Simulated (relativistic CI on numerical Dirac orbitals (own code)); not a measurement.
**Rf⁸⁵⁺: one ion under different settings**

Aim: see what numerical and physical settings do to the SCF, the total energy and the lowest levels of Rf⁸⁵⁺.

Program: relativistic CI on numerical Dirac orbitals (own code) version 3. Level of theory: Dirac-Coulomb-Breit CI, KLI orbitals optimised for each configuration, model QED (radiative potential, 1s self-energy scaled to tabulated hydrogen-like ionisation energies), numerical settings as typed. These are calculated values, not measurements, unless marked.

## 1. Starting point

```
ion            : Rf⁸⁵⁺ (Rf LXXXVI)
nuclear charge : 104
electrons      : 19
isotope        : A = 267
```

## 2. Usual settings

The run's settings:

```ini
atom Rf  Z=104  charge=85  electrons=19
nucleus A=267  rms_radius_fm=5.9532
hamiltonian dirac-coulomb  breit=on  qed=on  c_scale=1
orbitals kli  potential=per-configuration
slater_scale 1
correlation none
mixing on
grid step=0.0125 r_max=2
scf mixing=0.4 start=green max_iterations=150 tolerance=2e-08 node_fill=0.05
configurations
  [Ar] 3d
end
```

Launch:

```
$ python run_levels.py task.json out
```

One command runs all members of the session, one after another, from task.json.

Results of the run (chosen fields of its result record, rounded):

```text
{
  "status": "converged",
  "levels [i, E_cm, J2, conf, term, w_term, w_jj]": [
    [0, 0, 3, "3d", "2D", 1, 1],
    [1, 3013393.3, 5, "3d", "2D", 1, 1]
  ],
  "total_energy [Ha]": -29115.927243,
  "n_levels_all": 2,
  "overlap": 1.19282e-11,
  "scf_iterations": [9],
  "orbital_energies [Ha]": {"1s": -6069.14, "2s": -1423.72, "2p1/2": -1393.08, "2p3/2": -1125.56, "3s": -555.937, "3p1/2": -543.769, "3p3/2": -472.383, "3d3/2": -456.771, "3d5/2": -442.58},
  "configurations [conf, odd, states, E_av_Ha, breit_Ha, qed_Ha]": [
    ["3d", 0, 10, -29199.87036, 50.01, 42.17]
  ],
  "scf_steps of the first configuration [iteration, E_Ha, residual, outer_eigenvalue_Ha]": [
    [1, -29112.05687, 6.84, -559.9],
    [2, -29169.4816, 4.05, -509.7],
    [3, -29199.85606, 0.0889, -442.6],
    [4, -29199.86782, 0.0206, -442.9],
    [5, -29199.87035, 0.000146, -442.6],
    [6, -29199.87035, 4.72e-05, -442.6],
    [7, -29199.87036, 1.7e-06, -442.6],
    [8, -29199.87036, 3.88e-08, -442.6],
    [9, -29199.87036, 3.94e-09, -442.6]
  ]
}
```

Run time: 0.1 s. Hardware: 1 thread, shared host.

## 3. Grid step 0.04, QED terms off

The run's settings:

```ini
atom Rf  Z=104  charge=85  electrons=19
nucleus A=267  rms_radius_fm=5.9532
hamiltonian dirac-coulomb  breit=on  qed=off  c_scale=1
orbitals kli  potential=per-configuration
slater_scale 1
correlation none
mixing on
grid step=0.04 r_max=2
scf mixing=0.4 start=green max_iterations=150 tolerance=2e-08 node_fill=0.05
configurations
  [Ar] 3d
end
```

Main fields:

```text
{
  "status": "converged",
  "levels [i, E_cm, J2, conf, term, w_term]": [
    [0, 0, 3, "3d", "2D", 1],
    [1, 3007360.7, 5, "3d", "2D", 1]
  ],
  "total_energy [Ha]": -29158.084352,
  "n_levels_all": 2,
  "overlap": 7.1312e-09,
  "scf_iterations": [8],
  "orbital_energies [Ha]": {"1s": -6069.14, "2s": -1423.72, "2p1/2": -1393.07, "2p3/2": -1125.56, "3s": -555.937, "3p1/2": -543.769, "3p3/2": -472.382, "3d3/2": -456.771, "3d5/2": -442.58},
  "configurations [conf, odd, states, E_av_Ha, breit_Ha, qed_Ha]": [
    ["3d", 0, 10, -29199.86923, 50.01, 0]
  ],
  "scf_steps of the first configuration [iteration, E_Ha, residual, outer_eigenvalue_Ha]": [
    [1, -29112.0557, 6.84, -559.9],
    [2, -29169.48045, 4.05, -509.7],
    [3, -29199.8552, 0.0881, -442.6],
    [4, -29199.86482, 0.0281, -442.9],
    [5, -29199.86921, 0.000157, -442.6],
    [6, -29199.86923, 5e-05, -442.6],
    [7, -29199.86923, 1.96e-06, -442.6],
    [8, -29199.86923, 7.65e-09, -442.6]
  ]
}
```

It took 0.026 s on 1 thread, shared host.

## 4. Breit term off

The run's settings:

```ini
atom Rf  Z=104  charge=85  electrons=19
nucleus A=267  rms_radius_fm=5.9532
hamiltonian dirac-coulomb  breit=off  qed=on  c_scale=1
orbitals kli  potential=per-configuration
slater_scale 1
correlation none
mixing on
grid step=0.0125 r_max=2
scf mixing=0.4 start=green max_iterations=150 tolerance=2e-08 node_fill=0.05
configurations
  [Ar] 3d
end
```

Main fields:

```text
{
  "status": "converged",
  "levels [i, E_cm, J2, conf, term, w_term]": [
    [0, 0, 3, "3d", "2D", 1],
    [1, 3068329.3, 5, "3d", "2D", 1]
  ],
  "total_energy [Ha]": -29166.083849,
  "n_levels_all": 2,
  "overlap": 1.19282e-11,
  "scf_iterations": [9],
  "orbital_energies [Ha]": {"1s": -6069.14, "2s": -1423.72, "2p1/2": -1393.08, "2p3/2": -1125.56, "3s": -555.937, "3p1/2": -543.769, "3p3/2": -472.383, "3d3/2": -456.771, "3d5/2": -442.58},
  "configurations [conf, odd, states, E_av_Ha, breit_Ha, qed_Ha]": [
    ["3d", 0, 10, -29199.87036, 0, 42.17]
  ],
  "scf_steps of the first configuration [iteration, E_Ha, residual, outer_eigenvalue_Ha]": [
    [1, -29112.05687, 6.84, -559.9],
    [2, -29169.4816, 4.05, -509.7],
    [3, -29199.85606, 0.0889, -442.6],
    [4, -29199.86782, 0.0206, -442.9],
    [5, -29199.87035, 0.000146, -442.6],
    [6, -29199.87035, 4.72e-05, -442.6],
    [7, -29199.87036, 1.7e-06, -442.6],
    [8, -29199.87036, 3.88e-08, -442.6],
    [9, -29199.87036, 3.94e-09, -442.6]
  ]
}
```

Run time: 0.083 s. Hardware: 1 thread, shared host.

## 5. Iteration limit 30

The run's settings:

```ini
atom Rf  Z=104  charge=85  electrons=19
nucleus A=267  rms_radius_fm=5.9532
hamiltonian dirac-coulomb  breit=on  qed=on  c_scale=1
orbitals kli  potential=per-configuration
slater_scale 1
correlation none
mixing on
grid step=0.0125 r_max=2
scf mixing=0.4 start=green max_iterations=30 tolerance=2e-08 node_fill=0.05
configurations
  [Ar] 3d
end
```

Main fields:

```text
{
  "status": "converged",
  "levels [i, E_cm, J2, conf, term, w_term]": [
    [0, 0, 3, "3d", "2D", 1],
    [1, 3013393.3, 5, "3d", "2D", 1]
  ],
  "total_energy [Ha]": -29115.927243,
  "n_levels_all": 2,
  "overlap": 1.19282e-11,
  "scf_iterations": [9],
  "orbital_energies [Ha]": {"1s": -6069.14, "2s": -1423.72, "2p1/2": -1393.08, "2p3/2": -1125.56, "3s": -555.937, "3p1/2": -543.769, "3p3/2": -472.383, "3d3/2": -456.771, "3d5/2": -442.58},
  "configurations [conf, odd, states, E_av_Ha, breit_Ha, qed_Ha]": [
    ["3d", 0, 10, -29199.87036, 50.01, 42.17]
  ],
  "scf_steps of the first configuration [iteration, E_Ha, residual, outer_eigenvalue_Ha]": [
    [1, -29112.05687, 6.84, -559.9],
    [2, -29169.4816, 4.05, -509.7],
    [3, -29199.85606, 0.0889, -442.6],
    [4, -29199.86782, 0.0206, -442.9],
    [5, -29199.87035, 0.000146, -442.6],
    [6, -29199.87035, 4.72e-05, -442.6],
    [7, -29199.87036, 1.7e-06, -442.6],
    [8, -29199.87036, 3.88e-08, -442.6],
    [9, -29199.87036, 3.94e-09, -442.6]
  ]
}
```

Wall time 0.076 s (1 thread, shared host).

## 6. Slater scale 1.2

The run's settings:

```ini
atom Rf  Z=104  charge=85  electrons=19
nucleus A=267  rms_radius_fm=5.9532
hamiltonian dirac-coulomb  breit=on  qed=on  c_scale=1
orbitals kli  potential=per-configuration
slater_scale 1.2
correlation none
mixing on
grid step=0.0125 r_max=2
scf mixing=0.4 start=green max_iterations=150 tolerance=2e-08 node_fill=0.05
configurations
  [Ar] 3d
end
```

Main fields:

```text
{
  "status": "converged",
  "levels [i, E_cm, J2, conf, term, w_term]": [
    [0, 0, 3, "3d", "2D", 1],
    [1, 3013393.3, 5, "3d", "2D", 1]
  ],
  "total_energy [Ha]": -29115.927243,
  "n_levels_all": 2,
  "overlap": 1.19282e-11,
  "scf_iterations": [9],
  "orbital_energies [Ha]": {"1s": -6069.14, "2s": -1423.72, "2p1/2": -1393.08, "2p3/2": -1125.56, "3s": -555.937, "3p1/2": -543.769, "3p3/2": -472.383, "3d3/2": -456.771, "3d5/2": -442.58},
  "configurations [conf, odd, states, E_av_Ha, breit_Ha, qed_Ha]": [
    ["3d", 0, 10, -29199.87036, 50.01, 42.17]
  ],
  "scf_steps of the first configuration [iteration, E_Ha, residual, outer_eigenvalue_Ha]": [
    [1, -29112.05687, 6.84, -559.9],
    [2, -29169.4816, 4.05, -509.7],
    [3, -29199.85606, 0.0889, -442.6],
    [4, -29199.86782, 0.0206, -442.9],
    [5, -29199.87035, 0.000146, -442.6],
    [6, -29199.87035, 4.72e-05, -442.6],
    [7, -29199.87036, 1.7e-06, -442.6],
    [8, -29199.87036, 3.88e-08, -442.6],
    [9, -29199.87036, 3.94e-09, -442.6]
  ]
}
```

Run time: 0.075 s. Hardware: 1 thread, shared host.

## 7. Slater scale -1

The run's settings:

```ini
atom Rf  Z=104  charge=85  electrons=19
nucleus A=267  rms_radius_fm=5.9532
hamiltonian dirac-coulomb  breit=on  qed=on  c_scale=1
orbitals kli  potential=per-configuration
slater_scale -1
correlation none
mixing on
grid step=0.0125 r_max=2
scf mixing=0.4 start=green max_iterations=68 tolerance=2e-08 node_fill=0.05
configurations
  [Ar] 3d
end
```

Main fields:

```text
{
  "status": "converged",
  "levels [i, E_cm, J2, conf, term, w_term]": [
    [0, 0, 3, "3d", "2D", 1],
    [1, 3013393.3, 5, "3d", "2D", 1]
  ],
  "total_energy [Ha]": -29115.927243,
  "n_levels_all": 2,
  "overlap": 1.19282e-11,
  "scf_iterations": [9],
  "orbital_energies [Ha]": {"1s": -6069.14, "2s": -1423.72, "2p1/2": -1393.08, "2p3/2": -1125.56, "3s": -555.937, "3p1/2": -543.769, "3p3/2": -472.383, "3d3/2": -456.771, "3d5/2": -442.58},
  "configurations [conf, odd, states, E_av_Ha, breit_Ha, qed_Ha]": [
    ["3d", 0, 10, -29199.87036, 50.01, 42.17]
  ],
  "scf_steps of the first configuration [iteration, E_Ha, residual, outer_eigenvalue_Ha]": [
    [1, -29112.05687, 6.84, -559.9],
    [2, -29169.4816, 4.05, -509.7],
    [3, -29199.85606, 0.0889, -442.6],
    [4, -29199.86782, 0.0206, -442.9],
    [5, -29199.87035, 0.000146, -442.6],
    [6, -29199.87035, 4.72e-05, -442.6],
    [7, -29199.87036, 1.7e-06, -442.6],
    [8, -29199.87036, 3.88e-08, -442.6],
    [9, -29199.87036, 3.94e-09, -442.6]
  ]
}
```

Wall time 0.073 s (1 thread, shared host).

The value lies outside the usual range, yet the result is unchanged in this case.

## 8. The runs side by side

| setting | total energy less usual (Ha) | largest shift of a level among the lowest eight of both runs, same label and place (cm⁻¹) | SCF iterations | time | lowest level | kind of change |
| --- | --- | --- | --- | --- | --- | --- |
| usual | 0 | 0 | 9 | 0.1 s | 3d 2D3/2 | - |
| grid step 0.04, QED terms off | -42.2 | 6030 | 8 | 0.026 s | 3d 2D3/2 | model term |
| Breit term off | -50.2 | 54900 | 9 | 0.083 s | 3d 2D3/2 | model term |
| iteration limit 30 | 0 | 0 | 9 | 0.076 s | 3d 2D3/2 | numerical |
| Slater scale 1.2 | 0 | 0 | 9 | 0.075 s | 3d 2D3/2 | model term |
| Slater scale -1 | 0 | 0 | 9 | 0.073 s | 3d 2D3/2 | extreme, harmless here |

## 9. Summary of results

```
                    quantity           value
lowest level, usual settings        3d 2D3/2
                total energy  -29115.9272 Ha
            first excitation       373.61 eV
```

**Reading.** Among the runs whose levels can be followed, they move most under «Breit term off» (model term), by up to 54900 cm⁻¹. No visible change in the result comes from «iteration limit 30» or «Slater scale 1.2» or «Slater scale -1». Only the listed configurations are in the model.
